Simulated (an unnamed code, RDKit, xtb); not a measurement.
# Isomers of C4H11PSi, a sample narrowed down

A sample of isomers of C4H11PSi is drawn. Aim: find which of them has the lowest free energy at 298.15 K, then its properties. The sample is small against all isomers, and the most stable one of this formula need not be in it.

Plan: many cheap relaxations first (GFN2-xTB), then density-functional screening, relaxation at r2SCAN-D4/def2-SVP, vibrations (at GFN2-xTB) and a final energy. The numbers are computed, not measured.

**1. Drawing up candidates**

Isomers were taken from a list of plausible structures; this is a sample, not all of them. That gives 14 candidates.

```tsv
label	SMILES	spin
c070	C[C@@H]1C[P@@H][C@H]1[SiH3]	singlet
c142	C1CPCC[SiH2]1	singlet
c180	C=C[C@H](C)[SiH2]P	singlet
c209	CC[C@@H]1[P@H][C@H]1[SiH3]	singlet
c281	CC/C=C\[SiH2]P	singlet
c322	C=C[P@](C)C[SiH3]	singlet
c387	P[SiH]1CCCC1	singlet
c587	C=CC[P@H]C[SiH3]	singlet
c590	C[C@@H]1CC[Si@H]1P	singlet
c623	C=CC[Si@H](C)P	singlet
c773	P[SiH2]C1CCC1	singlet
c918	[SiH3][P@H]C1CCC1	singlet
c919	CC[C@@H]1C[P@]1[SiH3]	singlet
c943	C[SiH2][P@@]1C[C@@H]1C	singlet
```

Candidates are built by distance geometry, with a force field where one applies, in up to four conformers (letters a to d).

**2. Cheap relaxation of all starts**

All 42 starts are relaxed the same way. One of them, c919b (taken from a list of plausible isomers, embedded by distance geometry and MMFF94), in full:

File start.xyz:

```xyz
17
c919b
C     -0.021230    -1.685483    -1.222764
C      1.066022    -1.343919    -0.230684
C      0.990160     0.143353     0.164637
C      1.735940     0.629305     1.447333
P     -0.097710     0.858894     1.332991
Si    -0.854410    -0.708961     2.750261
H      0.078767    -1.073599    -2.096687
H      0.069867    -2.691531    -1.495279
H     -1.046589    -1.543953    -0.756937
H      2.012995    -1.515048    -0.688503
H      0.996376    -1.983155     0.699352
H      1.149735     0.773483    -0.733158
H      2.330260     1.515736     1.331114
H      2.085577    -0.117341     2.107886
H     -1.165546    -1.940292     1.976733
H      0.296838    -1.068077     3.653222
H     -1.963083    -0.223229     3.515277
```

Started as:

```sh
$ xtb start.xyz --gfn 2 --opt
```

Log, cut to the lines that bear on the results:

```text
* xtb version 6.7.1
[...]
          :  # basis functions                  47          :
[...]
          :  # electrons                        36          :
[...]
          :  Hamiltonian                  GFN2-xTB          :
[...]
          :  net charge                          0          :
          :  unpaired electrons                  0          :
[...]
   *** convergence criteria satisfied after 13 iterations ***
[...]
   *** GEOMETRY OPTIMIZATION CONVERGED AFTER 18 ITERATIONS ***
[...]
   *** convergence criteria satisfied after 3 iterations ***
[...]
         ::                     SUMMARY                     ::
         :::::::::::::::::::::::::::::::::::::::::::::::::::::
         :: total energy             -18.398139838768 Eh    ::
         :: gradient norm              0.000317706402 Eh/a0 ::
         :: HOMO-LUMO gap              3.994580712925 eV    ::
         ::.................................................::
         :: SCC energy               -18.634190356064 Eh    ::
         :: -> isotropic ES            0.015355183709 Eh    ::
         :: -> anisotropic ES          0.003780966128 Eh    ::
         :: -> anisotropic XC          0.011267979796 Eh    ::
         :: -> dispersion             -0.013179463180 Eh    ::
         :: repulsion energy           0.236050517296 Eh    ::
         :: add. restraining           0.000000000000 Eh    ::
         :: total charge              -0.000000000000 e     ::
         :::::::::::::::::::::::::::::::::::::::::::::::::::::
[...]
        18        2.0000           -0.3645043              -9.9187 (HOMO)
        19                         -0.2177061              -5.9241 (LUMO)
[...]
     #   Z          covCN         q      C6AA      α(0)
     1   6          3.753    -0.101    22.492     6.763
     2   6          3.814    -0.054    21.524     6.603
     3   6          3.806    -0.011    20.760     6.486
     4   6          3.754    -0.054    21.599     6.627
     5  15          2.792    -0.255   172.428    23.610
     6  14          3.681     0.455    98.404    19.005
     7   1          0.925     0.038     2.475     2.460
     8   1          0.925     0.038     2.475     2.460
     9   1          0.925     0.040     2.452     2.449
    10   1          0.924     0.037     2.493     2.469
    11   1          0.924     0.036     2.509     2.477
    12   1          0.925     0.032     2.552     2.498
    13   1          0.926     0.036     2.498     2.472
    14   1          0.926     0.031     2.576     2.510
[...]
     #   Z sym  total        # sym  WBO       # sym  WBO       # sym  WBO
 ---------------------------------------------------------------------------
     1   6      3.996 --     2      1.017     7      0.987     8      0.987
                             9      0.984
     2   6      3.998 --     1      1.017     3      1.009    11      0.969
                            10      0.966
     3   6      3.968 --     2      1.009     4      1.008    12      0.959
                             5      0.956
     4   6      3.968 --     3      1.008     5      0.986    13      0.969
                            14      0.967
     5  15      3.135 --     4      0.986     6      0.961     3      0.956
     6  14      3.663 --     5      0.961    17      0.885    15      0.881
                            16      0.877
     7   1      0.999 --     1      0.987
     8   1      0.998 --     1      0.987
[...]
molecular dipole:
                 x           y           z       tot (Debye)
 q only:        0.082      -0.656       0.062
   full:        0.434      -0.580      -0.117       1.865
molecular quadrupole (traceless):
[...]
          | TOTAL ENERGY              -18.398139838768 Eh   |
          | GRADIENT NORM               0.000317706402 Eh/α |
          | HOMO-LUMO GAP               3.994580712925 eV   |
           -------------------------------------------------
[...]
```

**3. Distinct minima at GFN2-xTB**

42 of the 42 relaxations converged; 3 ended on a minimum already found. 39 distinct structures remain, the lowest 22 here:

```tsv
label	start	SMILES after	spin	energy (kcal/mol)
c387a	drawn	P[SiH]1CCCC1	singlet	0.0
c387b	drawn	P[SiH]1CCCC1	singlet	0.9
c142a	drawn	C1CPCC[SiH2]1	singlet	4.2
c918b	drawn	[SiH3][P@H]C1CCC1	singlet	5.1
c918a	drawn	[SiH3][P@H]C1CCC1	singlet	6.1
c918c	drawn	[SiH3][P@H]C1CCC1	singlet	6.3
c919b	drawn	CC[C@@H]1C[P@]1[SiH3]	singlet	8.4
c070a	drawn	C[C@@H]1C[P@@H][C@H]1[SiH3]	singlet	8.5
c919a	drawn	CC[C@@H]1C[P@]1[SiH3]	singlet	8.6
c773c	drawn	P[SiH2]C1CCC1	singlet	9.5
c773d	drawn	P[SiH2]C1CCC1	singlet	9.5
c773a	drawn	P[SiH2]C1CCC1	singlet	10.1
c773b	drawn	P[SiH2]C1CCC1	singlet	10.6
c209a	drawn	CC[C@@H]1[P@H][C@H]1[SiH3]	singlet	13.0
c209b	drawn	CC[C@@H]1[P@H][C@H]1[SiH3]	singlet	13.0
c209c	drawn	CC[C@@H]1[P@H][C@H]1[SiH3]	singlet	14.0
c943a	drawn	C[SiH2][P@@]1C[C@@H]1C	singlet	14.2
c943b	drawn	C[SiH2][P@@]1C[C@@H]1C	singlet	14.5
c590b	drawn	C[C@@H]1CC[Si@H]1P	singlet	15.2
c590a	drawn	C[C@@H]1CC[Si@H]1P	singlet	15.3
c281d	drawn	CC/C=C\[SiH2]P	singlet	18.8
c281c	drawn	CC/C=C\[SiH2]P	singlet	18.9
```

**4. Single points on the low minima**

A choice of the minima (the low ones first, few conformers of a pattern, up to a cap) and the lowest that fell apart get a single point at r2SCAN-D4/def2-SVP on the tight-binding geometry, and one at HF/STO-3G for comparison. The lowest singlets are also tried as triplets at the same geometry (label ending in t). Within 30 kcal/mol but not screened, among others: c918c, c773a, c773b, c209c, c281d, c281c, c281b, c281a, c180b, c180d and 13 more. The first, c387a:

File input.yaml:

```yaml
crystal:
  periodic: [false, false, false]
  atoms:
    - {symbol: C, position_ang: [0.043503, 0.646236, 0.945276]}
    - {symbol: C, position_ang: [1.527501, 0.531793, 0.596738]}
    - {symbol: C, position_ang: [2.077804, -0.722580, 1.267431]}
    - {symbol: C, position_ang: [1.187536, -1.899614, 0.873499]}
    - {symbol: P, position_ang: [-1.652845, -1.589130, -1.023651]}
    - {symbol: Si, position_ang: [-0.572308, -1.161100, 0.898078]}
    - {symbol: H, position_ang: [-2.865328, -1.084677, -0.590167]}
    - {symbol: H, position_ang: [-1.994231, -2.881477, -0.666153]}
    - {symbol: H, position_ang: [-1.311199, -1.522328, 2.122789]}
    - {symbol: H, position_ang: [-0.467473, 1.318767, 0.258171]}
    - {symbol: H, position_ang: [-0.067480, 1.062742, 1.946066]}
    - {symbol: H, position_ang: [2.080368, 1.419814, 0.909416]}
    - {symbol: H, position_ang: [1.637518, 0.430502, -0.485198]}
    - {symbol: H, position_ang: [2.042528, -0.590496, 2.351024]}
    - {symbol: H, position_ang: [3.117751, -0.894743, 0.983447]}
    - {symbol: H, position_ang: [1.333425, -2.742577, 1.545658]}
    - {symbol: H, position_ang: [1.447243, -2.239986, -0.130306]}
basis:
  gaussian: {orbitals: def2-SVP}
magnetization: {spin_polarized: false}
scf: {lower_state_search: off}
hamiltonian: {xc: r2scan, dispersion: d4}
```

Started as:

```sh
$ dft run input.yaml --threads 4 --pin off --max-ram 7830MiB --events-out events.jsonl --progress --plain --runs-dir runs
```

Log, cut to the lines that bear on the results:

```text
Warning: RAYON_NUM_THREADS=4 ignored (pool sized by the plan → 4); use --threads N
Functional definition: r2SCAN
  name "r2SCAN"
[...]
1673 factors; their error is unknown
[...]
mean field -21481.69506506 eV, -789.4377328252 hartree, gradient 7.2e-6 eV, S^2 0.000000; 0 other end points of the search recorded, 0 dependent functions left out
reference -21481.69507712 eV, -789.4377332684 hartree; 32, 32 occupied and 115, 115 virtual orbitals, 1673 factors
Total energy: -21481.81445147 eV, -789.4421201947 hartree
Checks for a lower state left out: stability, starts, cluster_reference, orbital_swaps, neighbouring_geometries, increment
```

Run time: 2 s. Hardware: 4 threads of Arm Neoverse V1, shared host; peak memory 0.2 GiB.

Relative energies in kcal/mol, each column from its lowest structure that stays in one piece:

```tsv
label	SMILES	spin	GFN2-xTB	HF/STO-3G	r2SCAN-D4/def2-SVP
c387a	P[SiH]1CCCC1	singlet	0.0	0.5	0.0
c387b	P[SiH]1CCCC1	singlet	0.9	0.0	0.1
c142a	C1CPCC[SiH2]1	singlet	4.2	2.4	7.1
c943b	C[SiH2][P@@]1C[C@@H]1C	singlet	14.5	34.0	14.7
c943a	C[SiH2][P@@]1C[C@@H]1C	singlet	14.2	34.5	15.8
c590a	C[C@@H]1CC[Si@H]1P	singlet	15.3	25.1	19.2
c590b	C[C@@H]1CC[Si@H]1P	singlet	15.2	25.2	19.4
c919b	CC[C@@H]1C[P@]1[SiH3]	singlet	8.4	44.6	24.5
c919a	CC[C@@H]1C[P@]1[SiH3]	singlet	8.6	44.2	25.0
c209b	CC[C@@H]1[P@H][C@H]1[SiH3]	singlet	13.0	45.2	26.1
c209a	CC[C@@H]1[P@H][C@H]1[SiH3]	singlet	13.0	45.1	26.3
c773c	P[SiH2]C1CCC1	singlet	9.5	32.4	28.6
c773d	P[SiH2]C1CCC1	singlet	9.5	32.4	28.9
c070a	C[C@@H]1C[P@@H][C@H]1[SiH3]	singlet	8.5	31.6	29.5
c918b	[SiH3][P@H]C1CCC1	singlet	5.1	34.5	33.1
c918a	[SiH3][P@H]C1CCC1	singlet	6.1	35.1	33.5
c142at	C1CPCC[SiH2]1	triplet	–	–	129.8
c387at	P[SiH]1CCCC1	triplet	–	–	134.8
```

Measured from c387a, GFN2-xTB misplaces c918b by 28 kcal/mol against r2SCAN-D4/def2-SVP, so minima dropped on its energies alone could hide the lowest isomer.

**5. Refinement at r2SCAN-D4/def2-SVP**

4 candidates are relaxed at r2SCAN-D4/def2-SVP (chosen among the lowest in one piece, one conformer a pattern). The first, c387a:

Changes to input.yaml since step 4:

```diff
@@ -22,4 +22,4 @@
   gaussian: {orbitals: def2-SVP}
-magnetization: {spin_polarized: false}
+hamiltonian: {xc: r2scan, dispersion: d4}
 scf: {lower_state_search: off}
-hamiltonian: {xc: r2scan, dispersion: d4}
+relax: {f_tol: 0.006}
```

Started as:

```sh
$ dft run input.yaml --threads 4 --pin off --max-ram 7830MiB --events-out events.jsonl --progress --plain --runs-dir runs
```

Log, cut to the lines that bear on the results:

```text
Warning: RAYON_NUM_THREADS=4 ignored (pool sized by the plan → 4); use --threads N
[...]
[... 2 set-up lines as earlier in the session ...]
[...]
1673 factors; their error is unknown
[...]
mean field -21481.69506361 eV, -789.4377327717 hartree, gradient 3.4e-6 eV, S^2 0.000000; 0 other end points of the search recorded, 0 dependent functions left out
[...]
reference -21481.69507567 eV, -789.4377332149 hartree; 32, 32 occupied and 115, 115 virtual orbitals, 1673 factors
relax step   1: F+E_penalty+E_count = -21481.81443795 eV  Δ(F+E_penalty+E_count) = +0.000e0 eV  max|allowed force component| = 1.040e0 eV/Å  Δτ_max = 0.0000 Å  (18 SCF iters, accepted)
[...]
relax step   3: F+E_penalty+E_count = -21481.92228036 eV  Δ(F+E_penalty+E_count) = -1.144e-2 eV  max|allowed force component| = 8.687e-2 eV/Å  Δτ_max = 0.0350 Å  (19 SCF iters, accepted)
[...]
Atom 8 at    -1.384451    -1.517768     2.098345 Å, force     0.000485     0.000173    -0.000014 eV/Å
Atom 9 at    -0.505213     1.359773     0.302972 Å, force    -0.000277    -0.001092    -0.000180 eV/Å
Atom 10 at    -0.067357     1.044734     1.991812 Å, force     0.000271     0.000386    -0.000934 eV/Å
Atom 11 at     2.105673     1.442779     0.882009 Å, force     0.000119     0.000013    -0.000120 eV/Å
Atom 12 at     1.635112     0.450057    -0.507367 Å, force    -0.000285     0.000354     0.000136 eV/Å
Atom 13 at     2.111700    -0.575925     2.348492 Å, force     0.000188     0.000159     0.000020 eV/Å
Atom 14 at     3.143785    -0.906033     0.947953 Å, force    -0.000122     0.000298     0.000228 eV/Å
Atom 15 at     1.301285    -2.764094     1.588849 Å, force    -0.000084     0.000055     0.000700 eV/Å
Atom 16 at     1.409435    -2.282661    -0.113236 Å, force    -0.000528    -0.000416     0.001211 eV/Å
Dipole moment:     0.096083     0.029803     0.192911 e Å
Checks for a lower state left out: stability, starts, cluster_reference, orbital_swaps, neighbouring_geometries, increment
```

Wall time 26 s (4 threads of Arm Neoverse V1, shared host); peak memory 0.21 GiB.

Energy change by step (eV): 0.0000, -0.0964, -0.1078, -0.1097, -0.1099, -0.1100, -0.1101, -0.1102, -0.1102, -0.1102, -0.1103.

After the run. Some bond lengths: C1–C2 1.543 Å, C2–C3 1.536 Å, C3–C4 1.544 Å, C1–Si6 1.903 Å, C4–Si6 1.905 Å, P5–Si6 2.273 Å, P5–H7 1.430 Å, P5–H8 1.431 Å, Si6–H9 1.498 Å, C1–H10 1.102 Å, C1–H11 1.105 Å, C2–H12 1.104 Å, C2–H13 1.106 Å, C3–H14 1.106 Å, C3–H15 1.104 Å, C4–H16 1.102 Å. Some angles: C1–C2–C3 108.5°, C2–C1–Si6 103.1°, C2–C3–C4 108.6°, C3–C4–Si6 103.4°, C1–Si6–C4 95.4°, C1–Si6–P5 111.1°, C4–Si6–P5 110.5°, C1–C2–H12 111.9°, C1–C2–H13 109.4°, C3–C2–H12 111.5°.

**6. After refinement**

```tsv
label	spin	r2SCAN-D4/def2-SVP (kcal/mol)	r2SCAN-D4/def2-SVP, relaxed (kcal/mol)	time
c387a	singlet	0.0	0.0	26 s
c142a	singlet	7.1	7.9	17 s
c943b	singlet	14.7	15.4	22 s
c590a	singlet	19.2	17.2	33 s
```

c387a: Some bond lengths: C1–C2 1.543 Å, C2–C3 1.536 Å, C3–C4 1.544 Å, C1–Si6 1.903 Å, C4–Si6 1.905 Å, P5–Si6 2.273 Å, P5–H7 1.430 Å, P5–H8 1.431 Å, Si6–H9 1.498 Å, C1–H10 1.102 Å, C1–H11 1.105 Å, C2–H12 1.104 Å, C2–H13 1.106 Å, C3–H14 1.106 Å, C3–H15 1.104 Å, C4–H16 1.102 Å. Some angles: C1–C2–C3 108.5°, C2–C1–Si6 103.1°, C2–C3–C4 108.6°, C3–C4–Si6 103.4°, C1–Si6–C4 95.4°, C1–Si6–P5 111.1°, C4–Si6–P5 110.5°, C1–C2–H12 111.9°, C1–C2–H13 109.4°, C3–C2–H12 111.5°.

c142a: Some bond lengths: C1–C2 1.539 Å, C3–C4 1.539 Å, C2–P5 1.876 Å, C3–P5 1.876 Å, C1–Si6 1.894 Å, C4–Si6 1.894 Å, C1–H7 1.105 Å, C1–H8 1.106 Å, C2–H9 1.105 Å, C2–H10 1.104 Å, P5–H11 1.431 Å, C3–H12 1.104 Å, C3–H13 1.105 Å, C4–H14 1.106 Å, C4–H15 1.105 Å, Si6–H16 1.496 Å. Some angles: C1–C2–P5 111.3°, C2–C1–Si6 112.0°, C3–C4–Si6 112.0°, C4–C3–P5 111.3°, C2–P5–C3 99.0°, C1–Si6–C4 107.5°, C1–C2–H9 110.7°, C1–C2–H10 110.7°, P5–C2–H9 110.2°, P5–C2–H10 107.1°.

c943b: Some bond lengths: C2–C3 1.491 Å, C3–C4 1.510 Å, C2–P5 1.882 Å, C3–P5 1.893 Å, C1–Si6 1.882 Å, P5–Si6 2.269 Å, C1–H7 1.102 Å, C1–H8 1.102 Å, C1–H9 1.101 Å, Si6–H10 1.501 Å, Si6–H11 1.498 Å, C2–H12 1.097 Å, C2–H13 1.096 Å, C3–H14 1.099 Å, C4–H15 1.101 Å, C4–H16 1.102 Å. Some angles: C2–C3–C4 119.9°, C2–C3–P5 66.3°, C4–C3–P5 117.4°, C3–C2–P5 67.1°, C2–P5–C3 46.5°, C2–P5–Si6 98.2°, C3–P5–Si6 97.7°, C1–Si6–P5 110.4°, C2–C3–H14 115.1°, C4–C3–H14 114.3°.

c590a: Some bond lengths: C1–C2 1.518 Å, C2–C3 1.560 Å, C3–C4 1.556 Å, C2–Si6 1.912 Å, C4–Si6 1.898 Å, P5–Si6 2.270 Å, C1–H7 1.105 Å, C1–H8 1.102 Å, C1–H9 1.103 Å, C2–H10 1.107 Å, C3–H11 1.105 Å, C3–H12 1.106 Å, C4–H13 1.100 Å, C4–H14 1.103 Å, Si6–H15 1.500 Å, P5–H16 1.431 Å. Some angles: C1–C2–C3 117.8°, C1–C2–Si6 124.9°, C3–C2–Si6 85.4°, C2–C3–C4 101.2°, C3–C4–Si6 86.0°, C2–Si6–C4 78.4°, C2–Si6–P5 125.5°, C4–Si6–P5 120.1°, C1–C2–H10 110.4°, C3–C2–H10 108.1°.

**7. Harmonic analysis of the finalists**

The lowest few in one piece go on as finalists (c590a drops out). In this search the thermal terms come from GFN2-xTB at its own nearest minimum. The first, c387a:

File start.xyz:

```xyz
17
c387a
C      0.041858     0.664556     0.959785
C      1.534907     0.544173     0.590181
C      2.098924    -0.721499     1.252082
C      1.179403    -1.911620     0.901864
P     -1.633469    -1.584370    -1.050444
Si    -0.562485    -1.139316     0.904089
H     -2.898172    -1.087851    -0.602921
H     -1.946620    -2.933789    -0.692345
H     -1.384451    -1.517768     2.098345
H     -0.505213     1.359773     0.302972
H     -0.067357     1.044734     1.991812
H      2.105673     1.442779     0.882009
H      1.635112     0.450057    -0.507367
H      2.111700    -0.575925     2.348492
H      3.143785    -0.906033     0.947953
H      1.301285    -2.764094     1.588849
H      1.409435    -2.282661    -0.113236
```

Started as:

```sh
$ xtb start.xyz --gfn 2 --ohess tight
```

Log, cut to the lines that bear on the results:

```text
* xtb version 6.7.1
[...]
          :  # basis functions                  47          :
[...]
          :  # electrons                        36          :
[...]
          :  Hamiltonian                  GFN2-xTB          :
[...]
          :  net charge                          0          :
          :  unpaired electrons                  0          :
[...]
   *** convergence criteria satisfied after 13 iterations ***
[...]
   *** GEOMETRY OPTIMIZATION CONVERGED AFTER 14 ITERATIONS ***
[...]
   *** convergence criteria satisfied after 3 iterations ***
[...]
         ::                     SUMMARY                     ::
         :::::::::::::::::::::::::::::::::::::::::::::::::::::
         :: total energy             -18.411604885369 Eh    ::
         :: gradient norm              0.000083074990 Eh/a0 ::
         :: HOMO-LUMO gap              4.646756003486 eV    ::
         ::.................................................::
         :: SCC energy               -18.644452754115 Eh    ::
         :: -> isotropic ES            0.019104534355 Eh    ::
         :: -> anisotropic ES          0.002944261374 Eh    ::
         :: -> anisotropic XC          0.006207340456 Eh    ::
         :: -> dispersion             -0.012686552597 Eh    ::
         :: repulsion energy           0.232847868746 Eh    ::
         :: add. restraining           0.000000000000 Eh    ::
         :: total charge              -0.000000000000 e     ::
         :::::::::::::::::::::::::::::::::::::::::::::::::::::
[...]
        18        2.0000           -0.3786993             -10.3049 (HOMO)
        19                         -0.2079342              -5.6582 (LUMO)
[...]
molecular dipole:
                 x           y           z       tot (Debye)
 q only:       -0.126      -0.085       0.512
   full:        0.026      -0.032       0.583       1.485
molecular quadrupole (traceless):
[...]
          | TOTAL ENERGY              -18.411604885373 Eh   |
          | TOTAL ENTHALPY            -18.265402878399 Eh   |
          | TOTAL FREE ENERGY         -18.307739712058 Eh   |
          | GRADIENT NORM               0.000083107163 Eh/α |
[...]
```

**8. Zero-point energy and free-energy terms**

As xtb prints them, at 298.15 K, with its own treatment of low modes:

```tsv
label	SMILES	spin	lowest mode (cm⁻¹)	zero-point (kcal/mol)	G − E (kcal/mol)
c387a	P[SiH]1CCCC1	singlet	65	86.0	65.2
c142a	C1CPCC[SiH2]1	singlet	115	85.0	65.3
c943b	C[SiH2][P@@]1C[C@@H]1C	singlet	18	84.6	63.0
```

**9. Last filter: a higher level**

Each finalist gets a single point at CCSD(T)/def2-SVP + MP2/def2-TZVPP - MP2/def2-SVP.

c387a, CCSD(T)/def2-SVP:

File input.yaml:

```yaml
crystal:
  periodic: [false, false, false]
  atoms:
    - {symbol: C, position_ang: [0.041858, 0.664556, 0.959785]}
    - {symbol: C, position_ang: [1.534907, 0.544173, 0.590181]}
    - {symbol: C, position_ang: [2.098924, -0.721499, 1.252082]}
    - {symbol: C, position_ang: [1.179403, -1.911620, 0.901864]}
    - {symbol: P, position_ang: [-1.633469, -1.584370, -1.050444]}
    - {symbol: Si, position_ang: [-0.562485, -1.139316, 0.904089]}
    - {symbol: H, position_ang: [-2.898172, -1.087851, -0.602921]}
    - {symbol: H, position_ang: [-1.946620, -2.933789, -0.692345]}
    - {symbol: H, position_ang: [-1.384451, -1.517768, 2.098345]}
    - {symbol: H, position_ang: [-0.505213, 1.359773, 0.302972]}
    - {symbol: H, position_ang: [-0.067357, 1.044734, 1.991812]}
    - {symbol: H, position_ang: [2.105673, 1.442779, 0.882009]}
    - {symbol: H, position_ang: [1.635112, 0.450057, -0.507367]}
    - {symbol: H, position_ang: [2.111700, -0.575925, 2.348492]}
    - {symbol: H, position_ang: [3.143785, -0.906033, 0.947953]}
    - {symbol: H, position_ang: [1.301285, -2.764094, 1.588849]}
    - {symbol: H, position_ang: [1.409435, -2.282661, -0.113236]}
basis:
  gaussian:
    orbitals: def2-SVP
correlation:
  method: ccsd_t
  frozen_orbitals: {H: 0, Si: 5, P: 5, C: 1}
```

Started as:

```sh
$ dft run input.yaml --threads 4 --pin off --max-ram 7830MiB --events-out events.jsonl --progress --plain --runs-dir runs
```

Log, cut to the lines that bear on the results:

```text
Warning: RAYON_NUM_THREADS=4 ignored (pool sized by the plan → 4); use --threads N
Functional definition: HF
  name "HF"
[...]
1488 factors; integrals over basis functions are off by at most 1.3e-3 eV
[...]
mean field -21422.10756688 eV, -787.2479326569 hartree, gradient 1.9e-6 eV, S^2 0.000000; 0 other end points of the search recorded, 0 dependent functions left out
14 core orbitals not correlated: weight in the atoms' cores, before any rotation towards them, 1.000 or more for the frozen orbitals, at most 0.000 for the correlated occupied ones
reference -21422.10756688 eV, -787.2479326569 hartree; 18, 18 occupied and 115, 115 virtual orbitals, 1488 factors
second order -21.44708804 eV of doubles, -0.00000000 eV of singles
cycle   1  -22.96107082 eV  change    -1.5e0 eV  update   1.0e-1
[...]
cycle   8  -23.71404179 eV  change   -5.5e-6 eV  update   3.5e-5
perturbative correction -0.77788555 eV, -0.0285867667 hartree
Total energy: -21446.59949422 eV, -788.1479943852 hartree
```

Wall time 21 s (4 threads of Arm Neoverse V1, shared host); peak memory 1.2 GiB.

(Continued in part 2 of 2.)
